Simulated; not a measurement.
# AsSe2: what a guessed cell relaxes into, part 2 of 2

Aim: relax a trial structure of AsSe2 and see where it ends.

DFT PBE, scalar-relativistic, plane waves, PAW. Earlier steps stand in the parts before.

## 4. Second relaxation, mesh chosen anew

File input.yaml:

```yaml
crystal:
  lattice:
    - [4.7073235966, 0.0, 0.0]
    - [-2.3536617983, 4.0766618185, 0.0]
    - [0.0, 0.0, 3.2586715262]
  atoms:
    - { symbol: As, position: [0.0, 0.0, 0.0] }
    - { symbol: Se, position: [0.3333333333, 0.6666666667, 0.5] }
    - { symbol: Se, position: [0.6666666667, 0.3333333333, 0.5] }
basis:
  ecutwfc: 420
kpoints:
  mp_grid: { grid: [12, 12, 14] }
hamiltonian:
  xc: pbe
scf:
  occupations: { method: gaussian, width: 0.1 }
output:
  forces: true
  stress: true
  eigenvalues: true
  write_density: true
  write_potential: true
  elf: true
  volumetric_format: npy
relax:
  adjacent_minimum: "off"
  f_tol: 0.01
  max_steps: 80
  cell: { stress_tol: 0.05 }
```

Started as:

```sh
> dft run input.yaml --threads 1 --pin off --max-ram 2560MiB --backend cpu --events-out ev --progress --plain --runs-dir out
```

Log:

```text
Warning: RAYON_NUM_THREADS=1 ignored (pool sized by the plan → 1); use --threads N
Engine: dft, aarch64-unknown-linux-gnu
Pseudopotentials: kind: paw
Pseudopotential: As, paw, valence charge 15, recommended cutoff 420 eV (normal), As.paw
Pseudopotential: Se, paw, valence charge 16, recommended cutoff 420 eV (normal), Se.paw
Functional definition: PBE
  parameter kappa = 0.804
  parameter beta = 0.06672455060314922
  exchange = pbe_x(kappa = kappa, mu = beta*pi^2/3)
  correlation = pbe_c(beta = beta)
Crystal: 3 atoms, lattice volume = 62.534 Å³
Basis set: ecut = 420 eV, 1265 PW (Γ), exchange–correlation on 64×64×48 points (8 copies of the dense FFT grid, shifted against one another)
Bands: 29, of which v1, the nominal top of the filled ones, is band 24 counted from 1 (23 counted from 0)
Symmetry: 24 space group operations
Space group: P6/mmm (ITA 191), of the structure as read, at distance tolerance 4.0e-5 Å
k-points: 152 of 2016
Non-local potential: As, projectors of the file, l = 0: 2, l = 1: 2, l = 2: 3, l = 3: 1
Non-local potential: Se, projectors of the file, l = 0: 2, l = 1: 2, l = 2: 3, l = 3: 1
PAW form: soft (Blöchl's): semilocal exchange-correlation on the pseudo side does not see the compensation charge
PAW one-centre angular grid: As, 590 points (default); XC on 64 Gauss nodes
PAW one-centre angular grid: Se, 590 points (default); XC on 64 Gauss nodes
Initial density: superposition of atomic densities (neutral atoms: chi_scale 0, normalization atom), corrected by the library's trained network
Initial wavefunctions: pseudopotential atomic-orbital guess
Functional: x = pbe(κ = 0.804, μ = 0.2195149727645171), c = pbe(β = 0.06672455060314922)
SCF iter   1: F=—  HF=-15792.434560 eV  |F-HF|=—  |Δ(HF+E_count)|=         —  Δρ=2.36e-3  dr2=2.47e-3  ethr=1.77e-3  ⟨swp⟩=5.5  Hψ=17358  notcnv=0
preconditioner: auto → Kerker (q_TF=auto, 2.601 Å⁻¹)  [metal: Δε(μ)=0.009 eV  Ē_g=10.097 eV  σ=0.100 eV  W_gap=0.05  n_scr=20 (ndim 8)  ℏωp=19.4 eV  f_vac=0.000  D(μ)=2.27/eV (n_scr^D=20)]
SCF iter   2: F=—  HF=-15792.434541 eV  |F-HF|=—  |Δ(HF+E_count)|=   1.95e-5  Δρ=1.52e-3  dr2=1.18e-3  ethr=5.26e-6  ⟨swp⟩=2.9  Hψ=9225  notcnv=0
SCF iter   3: F=—  HF=-15792.435133 eV  |F-HF|=—  |Δ(HF+E_count)|=   5.92e-4  Δρ=3.03e-4  dr2=8.60e-5  ethr=2.52e-6  ⟨swp⟩=2.0  Hψ=7708  notcnv=0
SCF iter   4: F=—  HF=-15792.435015 eV  |F-HF|=—  |Δ(HF+E_count)|=   1.18e-4  Δρ=2.10e-4  dr2=4.09e-5  ethr=1.83e-7  ⟨swp⟩=2.0  Hψ=7835  notcnv=0
SCF iter   5: F=—  HF=-15792.435004 eV  |F-HF|=—  |Δ(HF+E_count)|=   1.11e-5  Δρ=7.41e-5  dr2=6.02e-6  ethr=8.71e-8  ⟨swp⟩=2.0  Hψ=7838  notcnv=0
SCF iter   6: F=—  HF=-15792.435002 eV  |F-HF|=—  |Δ(HF+E_count)|=   2.58e-6  Δρ=2.56e-5  dr2=6.83e-7  ethr=1.28e-8  ⟨swp⟩=2.0  Hψ=7845  notcnv=0
SCF iter   7: F=-15792.435001 eV  HF=-15792.435001 eV  |F-HF|=4.22e-10  |Δ(HF+E_count)|=   4.74e-7  Δρ=1.38e-5  dr2=8.11e-8  ethr=2.13e-10  ⟨swp⟩=8.0  Hψ=30616  notcnv=0
SCF 1 converged in 7 iterations: F = -15792.435001 eV  dr2 = 8.11e-8
relax step   1: F+E_penalty+E_count = -15792.43500114 eV  Δ(F+E_penalty+E_count) = +0.000e0 eV  max|allowed force component| = 1.388e-17 eV/Å  Δτ_max = 0.0000 Å  P = +0.036 GPa  Ω = 62.534 Å³  (7 SCF iters, dr2 threshold 1.00e-7 eV, accepted)
Crystal: 3 atoms, lattice volume = 62.358 Å³
Basis set: ecut = 420 eV, 1241 PW (Γ), exchange–correlation on 64×64×48 points (8 copies of the dense FFT grid, shifted against one another)
Initial density: handed on by an earlier stage of this run
Initial wavefunctions: those handed on with the density
iter 1 solved again at ethr=1.28e-6 eV; its pass at ethr=3.10e-3 eV (dr2=6.03e-4 eV) is discarded
SCF iter   1: F=—  HF=-15792.437242 eV  |F-HF|=—  |Δ(HF+E_count)|=         —  Δρ=7.48e-4  dr2=4.57e-4  ethr=1.28e-6  ⟨swp⟩=2.0  Hψ=21100  notcnv=0
preconditioner: auto → Kerker (q_TF=auto, 2.603 Å⁻¹)  [metal: Δε(μ)=0.013 eV  Ē_g=10.098 eV  σ=0.100 eV  W_gap=0.07  n_scr=20 (ndim 8)  ℏωp=19.4 eV  f_vac=0.000  D(μ)=2.30/eV (n_scr^D=20)]
SCF iter   2: F=—  HF=-15792.437179 eV  |F-HF|=—  |Δ(HF+E_count)|=   6.30e-5  Δρ=4.28e-4  dr2=1.68e-4  ethr=9.71e-7  ⟨swp⟩=1.0  Hψ=4408  notcnv=0
SCF iter   3: F=—  HF=-15792.437136 eV  |F-HF|=—  |Δ(HF+E_count)|=   4.37e-5  Δρ=6.76e-5  dr2=6.13e-6  ethr=3.57e-7  ⟨swp⟩=2.3  Hψ=6015  notcnv=0
SCF iter   4: F=—  HF=-15792.437134 eV  |F-HF|=—  |Δ(HF+E_count)|=   2.16e-6  Δρ=4.54e-5  dr2=1.46e-6  ethr=1.30e-8  ⟨swp⟩=2.0  Hψ=7688  notcnv=0
iter 5 did not close the SCF: its close was put off for the readings that it lacked (scf_convergence_deferred on its scf_iter line)
SCF iter   5: F=-15792.437133 eV  HF=-15792.437133 eV  |F-HF|=2.95e-9  |Δ(HF+E_count)|=   1.57e-7  Δρ=8.75e-6  dr2=6.35e-8  ethr=3.11e-9  ⟨swp⟩=2.0  Hψ=5066  notcnv=0
SCF iter   6: F=-15792.437133 eV  HF=-15792.437133 eV  |F-HF|=1.19e-9  |Δ(HF+E_count)|=   1.32e-8  Δρ=2.95e-6  dr2=6.50e-9  ethr=1.35e-10  ⟨swp⟩=5.1  Hψ=26563  notcnv=0
SCF 2 converged in 6 iterations: F = -15792.437133 eV  dr2 = 6.50e-9
relax step   2: F+E_penalty+E_count = -15792.43713342 eV  Δ(F+E_penalty+E_count) = -2.132e-3 eV  max|allowed force component| = 1.330e-17 eV/Å  Δτ_max = 0.0000 Å  P = +0.007 GPa  Ω = 62.358 Å³  energy of the carried Pulay correction = +1.536e-5 eV  (6 SCF iters, dr2 threshold 3.00e-7 eV, accepted)
Crystal: 3 atoms, lattice volume = 62.080 Å³
Basis set: ecut = 420 eV, 1217 PW (Γ), exchange–correlation on 64×64×48 points (8 copies of the dense FFT grid, shifted against one another)
iter 1 solved again at ethr=2.20e-6 eV; its pass at ethr=3.10e-3 eV (dr2=1.03e-3 eV) is discarded
SCF iter   1: F=—  HF=-15792.439166 eV  |F-HF|=—  |Δ(HF+E_count)|=         —  Δρ=1.08e-3  dr2=1.02e-3  ethr=2.20e-6  ⟨swp⟩=2.0  Hψ=22815  notcnv=0
preconditioner: auto → Kerker (q_TF=auto, 2.605 Å⁻¹)  [metal: Δε(μ)=0.022 eV  Ē_g=10.107 eV  σ=0.100 eV  W_gap=0.13  n_scr=20 (ndim 8)  ℏωp=19.4 eV  f_vac=0.000  D(μ)=2.02/eV (n_scr^D=8)]
SCF iter   2: F=—  HF=-15792.439027 eV  |F-HF|=—  |Δ(HF+E_count)|=   1.39e-4  Δρ=6.27e-4  dr2=3.92e-4  ethr=2.17e-6  ⟨swp⟩=1.0  Hψ=4408  notcnv=0
SCF iter   3: F=—  HF=-15792.438949 eV  |F-HF|=—  |Δ(HF+E_count)|=   7.83e-5  Δρ=9.52e-5  dr2=1.10e-5  ethr=8.34e-7  ⟨swp⟩=2.1  Hψ=5630  notcnv=0
SCF iter   4: F=—  HF=-15792.438933 eV  |F-HF|=—  |Δ(HF+E_count)|=   1.60e-5  Δρ=6.29e-5  dr2=2.60e-6  ethr=2.34e-8  ⟨swp⟩=2.0  Hψ=7532  notcnv=0
iter 5 did not close the SCF: its close was put off for the readings that it lacked (scf_convergence_deferred on its scf_iter line)
SCF iter   5: F=-15792.438932 eV  HF=-15792.438932 eV  |F-HF|=3.58e-8  |Δ(HF+E_count)|=   2.81e-7  Δρ=1.20e-5  dr2=1.72e-7  ethr=5.54e-9  ⟨swp⟩=2.2  Hψ=5629  notcnv=0
SCF iter   6: F=-15792.438932 eV  HF=-15792.438932 eV  |F-HF|=1.78e-9  |Δ(HF+E_count)|=   3.98e-9  Δρ=4.20e-6  dr2=1.44e-8  ethr=3.65e-10  ⟨swp⟩=5.9  Hψ=27400  notcnv=0
the search or the solves at the SCF's close seem to have found levels that the self-consistency loop had missed (the run counts 1). By its estimate they hold under 1e-12 electrons; where the run keeps them, the occupations were computed again with them
SCF 3 converged in 6 iterations: F = -15792.438932 eV  dr2 = 1.44e-8
relax step   3: F+E_penalty+E_count = -15792.43893243 eV  Δ(F+E_penalty+E_count) = -1.799e-3 eV  max|allowed force component| = 1.484e-17 eV/Å  Δτ_max = 0.0000 Å  P = +0.035 GPa  Ω = 62.080 Å³  energy of the carried Pulay correction = +4.072e-5 eV  (6 SCF iters, dr2 threshold 2.59e-7 eV, accepted)
[... 10 lines left out ...]
relax step   4: F+E_penalty+E_count = -15792.43913366 eV  Δ(F+E_penalty+E_count) = -2.012e-4 eV  max|allowed force component| = 1.927e-17 eV/Å  Δτ_max = 0.0000 Å  P = -0.032 GPa  Ω = 61.715 Å³  energy of the carried Pulay correction = +7.266e-5 eV  (6 SCF iters, dr2 threshold 8.28e-8 eV, accepted)
[... 11 lines left out ...]
relax step   5: F+E_penalty+E_count = -15792.43948845 eV  Δ(F+E_penalty+E_count) = -3.548e-4 eV  max|allowed force component| = 2.005e-17 eV/Å  Δτ_max = 0.0000 Å  P = -0.027 GPa  Ω = 61.963 Å³  energy of the carried Pulay correction = +5.050e-5 eV  (6 SCF iters, dr2 threshold 2.41e-7 eV, accepted)
[... 11 lines left out ...]
relax step   6: F+E_penalty+E_count = -15792.43963632 eV  Δ(F+E_penalty+E_count) = -1.479e-4 eV  max|allowed force component| = 1.850e-17 eV/Å  Δτ_max = 0.0000 Å  P = -0.012 GPa  Ω = 61.877 Å³  energy of the carried Pulay correction = +5.851e-5 eV  (6 SCF iters, dr2 threshold 3.15e-8 eV, accepted)
[... 10 lines left out ...]
relax step   7: F+E_penalty+E_count = -15792.43955808 eV  Δ(F+E_penalty+E_count) = +7.824e-5 eV  max|allowed force component| = 2.236e-17 eV/Å  Δτ_max = 0.0000 Å  P = -0.003 GPa  Ω = 61.750 Å³  energy of the carried Pulay correction = +7.000e-5 eV  (6 SCF iters, dr2 threshold 1.12e-8 eV, rejected (line search))
[... 12 lines left out ...]
relax step   8: F+E_penalty+E_count = -15792.43967888 eV  Δ(F+E_penalty+E_count) = -4.256e-5 eV  max|allowed force component| = 2.313e-17 eV/Å  Δτ_max = 0.0000 Å  P = -0.002 GPa  Ω = 61.829 Å³  energy of the carried Pulay correction = +6.288e-5 eV  (8 SCF iters, accepted)
Initial wavefunctions: pseudopotential atomic-orbital guess (no wavefunctions were taken with the density)
iter 1 solved again at ethr=5.29e-8 eV; its pass at ethr=3.10e-3 eV (dr2=2.48e-5 eV) is discarded
SCF iter   1: F=—  HF=-15792.438775 eV  |F-HF|=—  |Δ(HF+E_count)|=         —  Δρ=4.67e-4  dr2=2.83e-6  ethr=5.29e-8  ⟨swp⟩=2.8  Hψ=27798  notcnv=0
preconditioner: auto → Kerker (q_TF=auto, 2.606 Å⁻¹)  [metal: Δε(μ)=0.021 eV  Ē_g=10.118 eV  σ=0.100 eV  W_gap=0.12  n_scr=20 (ndim 8)  ℏωp=19.5 eV  f_vac=0.000  D(μ)=1.68/eV (n_scr^D=8)]
SCF iter   2: F=—  HF=-15792.439399 eV  |F-HF|=—  |Δ(HF+E_count)|=   6.24e-4  Δρ=2.37e-4  dr2=7.29e-7  ethr=6.02e-9  ⟨swp⟩=1.8  Hψ=4625  notcnv=0
SCF iter   3: F=—  HF=-15792.439616 eV  |F-HF|=—  |Δ(HF+E_count)|=   2.17e-4  Δρ=4.29e-6  dr2=5.04e-10  ethr=1.55e-9  ⟨swp⟩=2.0  Hψ=5047  notcnv=0
SCF iter   4: F=—  HF=-15792.439616 eV  |F-HF|=—  |Δ(HF+E_count)|=   6.25e-8  Δρ=7.89e-7  dr2=3.62e-10  ethr=1.07e-12  ⟨swp⟩=3.0  Hψ=9322  notcnv=0
SCF iter   5: F=—  HF=-15792.439616 eV  |F-HF|=—  |Δ(HF+E_count)|=  8.37e-11  Δρ=3.07e-7  dr2=9.34e-11  ethr=1.00e-12  ⟨swp⟩=2.0  Hψ=6618  notcnv=0
SCF iter   6: F=-15792.439616 eV  HF=-15792.439616 eV  |F-HF|=3.64e-12  |Δ(HF+E_count)|=  3.64e-12  Δρ=1.15e-7  dr2=1.14e-11  ethr=1.00e-12  ⟨swp⟩=5.0  Hψ=19123  notcnv=0
SCF 9 converged in 6 iterations: F = -15792.439616 eV  dr2 = 1.14e-11
relax step   9: F+E_penalty+E_count = -15792.43961601 eV  Δ(F+E_penalty+E_count) = +6.287e-5 eV  max|allowed force component| = 2.621e-17 eV/Å  Δτ_max = 0.0000 Å  P = -0.002 GPa  Ω = 61.829 Å³  stress off target by 1.80e-2 GPa  SCF on the basis re-selected at this cell (its energy is not comparable with the rows above)  (6 SCF iters)
basis re-selected at this cell: Δ(F+E_penalty+E_count) = +6.287e-5 eV, ΔP = -0.000 GPa vs the last step (what re-selecting the basis moved, of the pressure what is left beyond the Pulay correction that the steps carried, after the strain that the cell walked since its last selection, with what the two solves' SCF thresholds leave and, on support functions, any second-order correction that the steps lacked; it is no measure of the basis error at this ecutwfc). This SCF's stress stands 1.80e-2 GPa from its target on what of the cell is left free (relax.cell.stress_tol is 5.00e-2 GPa) and its largest allowed force component is 2.62e-17 eV/Å (relax.f_tol is 1.00e-2 eV/Å): within both
SCF converged after 6 iterations
Free energy (F): -15792.439616 eV
Harris-Foulkes:  -15792.439616 eV  (|F-HF|=3.64e-12)
Internal energy: -15792.431231 eV  (E = F + TS)
E sigma→0 (E₀):  -15792.435424 eV
Entropy (-TS):   -0.008385 eV (-2.795 meV/atom)
Fermi energy:    11.096412 eV
--- Per-component energies (eV) ---
  E_band       = -919.123446
  E_kinetic    = 334.280577
  E_local      = -5725.954243  (includes V_loc(G=0)·N_el)
  E_nonlocal   = -1859.111385
  E_hartree    = 2968.468409
  E_xc         = -285.759038
  E_vxc        = -273.092284  (∫ρ·V_xc dr)
  E_paw        = -5658.400170  (= ΣΔE_a)
  E_vpaw       = 667.818036  (= ΣTr[D̂ρ^β])
  E_aug_tail   = -0.001157  (compensation charges beyond the density's cutoff)
  E_ewald      = -5565.954224
  E_smearing   = -0.008385  (= −TS)
  E_closure    = 0.000000  (closes the sum)
  Σ components = -15792.439616   (vs F -15792.439616, Δ=0.00e0)
--- Forces (eV/Å), atoms counted from 1 ---
  atom   1  As    -0.00000000     0.00000000     0.00000000
  atom   2  Se     0.00000000    -0.00000000     0.00000000
  atom   3  Se    -0.00000000     0.00000000     0.00000000
  max |Σ_I F_I| component: 4.63e-18 eV/Å
--- Stress (GPa, compression-positive) ---
        0.005514      -0.000000       0.000000
       -0.000000       0.005514       0.000000
        0.000000       0.000000      -0.017987
  P = ⅓ Tr σ = -0.0023 GPa (-0.023 kbar)
--- Band table (eV; the first three rows and the last of 152) ---
  k-point 0: bands = ["-37.4689", "-37.4689", "-37.4568", "-37.4568", "-37.3964", "-37.3964", "-37.3904", "-37.3904", "-37.3817", "-37.3682", "-25.1511", "-25.1427", "-25.1427", "-25.1392", "-25.1392", "-4.8470", "-0.4847", "1.2136", "5.9503", "5.9503", "7.2073", "7.2073", "10.0011", "13.2877", "14.9817", "15.1725", "15.1725", "16.1529", "22.6104"]
  k-point 1: bands = ["-37.4689", "-37.4689", "-37.4568", "-37.4568", "-37.3965", "-37.3965", "-37.3904", "-37.3904", "-37.3814", "-37.3678", "-25.1502", "-25.1427", "-25.1427", "-25.1395", "-25.1395", "-4.7927", "-0.4421", "1.2310", "5.9951", "5.9951", "7.2780", "7.2780", "9.5583", "12.9543", "14.4958", "15.0534", "15.0534", "16.8269", "21.5649"]
  k-point 2: bands = ["-37.4689", "-37.4689", "-37.4568", "-37.4568", "-37.3967", "-37.3967", "-37.3906", "-37.3906", "-37.3805", "-37.3669", "-25.1475", "-25.1426", "-25.1426", "-25.1402", "-25.1402", "-4.6334", "-0.3187", "1.2694", "6.1252", "6.1252", "7.4895", "7.4895", "8.6123", "12.1329", "13.4087", "14.6874", "14.6874", "18.3930", "19.9627"]
  k-point 151: bands = ["-37.4756", "-37.4633", "-37.4633", "-37.4498", "-37.3988", "-37.3950", "-37.3950", "-37.3912", "-37.3677", "-37.3677", "-25.1448", "-25.1448", "-25.1422", "-25.1422", "-25.1317", "-1.7568", "-1.7568", "1.4172", "4.5787", "5.7833", "5.7833", "9.7248", "9.7248", "10.0675", "12.1402", "12.1402", "14.0261", "16.8353", "21.0304"]
--- Relaxed structure (8 steps of the walk, 7 accepted, 1 SCFs on fresh bases) ---
  F+E_penalty+E_count = -15792.43961601 eV   max|allowed force component| = 2.621e-17 eV/Å   (the final SCF, on the basis selected at the relaxed cell)
  cell:  # Å, volume = 61.8293 Å³
    - [4.7613202235983225, -4.872667948798597e-33, 0.0]
    - [-2.3806601117991613, 4.123424269188751, 0.0]
    - [0.0, 0.0, 3.1492636670996097]
  atoms:
    - { symbol: As, position: [-8.876931124196973e-35, 9.464967459455629e-35, 0.0] }
    - { symbol: Se, position: [0.33333333333333337, 0.6666666666666667, 0.5] }
    - { symbol: Se, position: [0.6666666666666667, 0.33333333333333337, 0.5] }
```

Run time: 1.9 min. Hardware: 1 thread of Arm Neoverse V2, shared host; peak memory 0.5 GiB.

Step by step:

```csv
step,E - E(step 1) (eV/cell),largest force component (eV/Å),pressure (GPa),volume (Å³)
1,0.0000,0.0000,0.04,62.53
2,-0.0021,0.0000,0.01,62.36
3,-0.0039,0.0000,0.04,62.08
4,-0.0041,0.0000,-0.03,61.72
5,-0.0045,0.0000,-0.03,61.96
6,-0.0046,0.0000,-0.01,61.88
7,-0.0046,0.0000,0.00,61.75
8,-0.0047,0.0000,0.00,61.83
9,-0.0046,0.0000,0.00,61.83
```

Step 1 is the start. Step 9 repeats the geometry before it on a plane-wave basis chosen anew for that cell, so its energy need not be comparable with the rows above. Step 7 was tried and not accepted.

|  | before | after | change |
| --- | --- | --- | --- |
| a (Å) | 4.707 | 4.761 | +1.1 % |
| b (Å) | 4.707 | 4.761 | +1.1 % |
| c (Å) | 3.259 | 3.149 | -3.4 % |
| volume (Å³/atom) | 20.84 | 20.61 | -1.1 % |
| shortest distance (Å) | 2.718 | 2.749 | +1.1 % |
| space group (0.01 Å) | P6/mmm | P6/mmm | same |

Forces and stress were held to the start's 24 operations: a distortion of lower symmetry was not tested.

Density in a lattice plane of the grid's cell (edges 4.76 and 4.76 Å, at 0.500 of the third edge), which holds Se.

Ten even steps from ' ' (0.10 e/Å³) to '@' (39.84 e/Å³):
```
                                                
                                                
                                                
                  ....                          
              ..::--::..                        
            ..==%%##--..                        
            --##@@**::                          
          ..--++==::                            
            ......                              
                                                
                                ......          
                              ::==++--..        
                            ::**@@##--          
                          ..--##%%==..          
                          ..::--::..            
                            ....                
                                                
                                                
                                                
                                                
```
Columns run along the first of these edges and rows up along the second, over one cell in 24 and 20 even steps from the bottom left corner. Atoms in the plane (fractional): Se at (0.33, 0.67), Se at (0.67, 0.33).

ELF in the same plane.

Ten even steps from '0' (0.12) to '9' (0.76):
```
211000013456654310000122
110001357888876420000111
000024789999997520000010
000258999889998620000000
002589975457998520000000
014799731148997310011100
136998410269985212344321
347997423699853346777653
458998778998644689999864
457999999975457999999975
446899998644689987789985
335677764335899632479974
112344321258996201489963
000111001379984113799741
000000002589975457998520
000000002689998899985200
001000002579999998742000
111100002467888875310001
222100001345665431000011
221100001234443210000112
```
Columns run along the first of these edges and rows up along the second, over one cell in 24 and 20 even steps from the bottom left corner. Atoms in the plane (fractional): Se at (0.33, 0.67), Se at (0.67, 0.33).

Both are smooth fields of the valence electrons: close to the nuclei they are not physical.

The highest ELF values outside the cores: 0.82 in the shell around Se, 0.8 Å from Se; 0.66 in the shell around As, 0.9 Å from As.

## 5. What came out

The summary covers parts 1 to 2. Changes of volume or cell count from the first structure of part 1.

| quantity | value |
| --- | --- |
| symmetry at the end (tolerance 0.05 Å) | space group P6/mmm (No. 191) |
| conventional cell | a = 4.761 Å, b = 4.761 Å, c = 3.149 Å, α = 90.00°, β = 90.00°, γ = 120.00° |
| volume | 20.61 Å³/atom |
| energy over the elements | +0.62 eV/atom |
| gap on the mesh | none (metal) |

In words: The space group P6/mmm (No. 191) is kept, and the volume per atom shrinks by 21.8 % from the first guess. The formation energy is positive, so the separate elements lie lower. No finished test with a distortion of lower symmetry is shown, so the end may be a saddle point. The final runs have no spin polarisation, so no magnetic state was tried and one may lie lower.
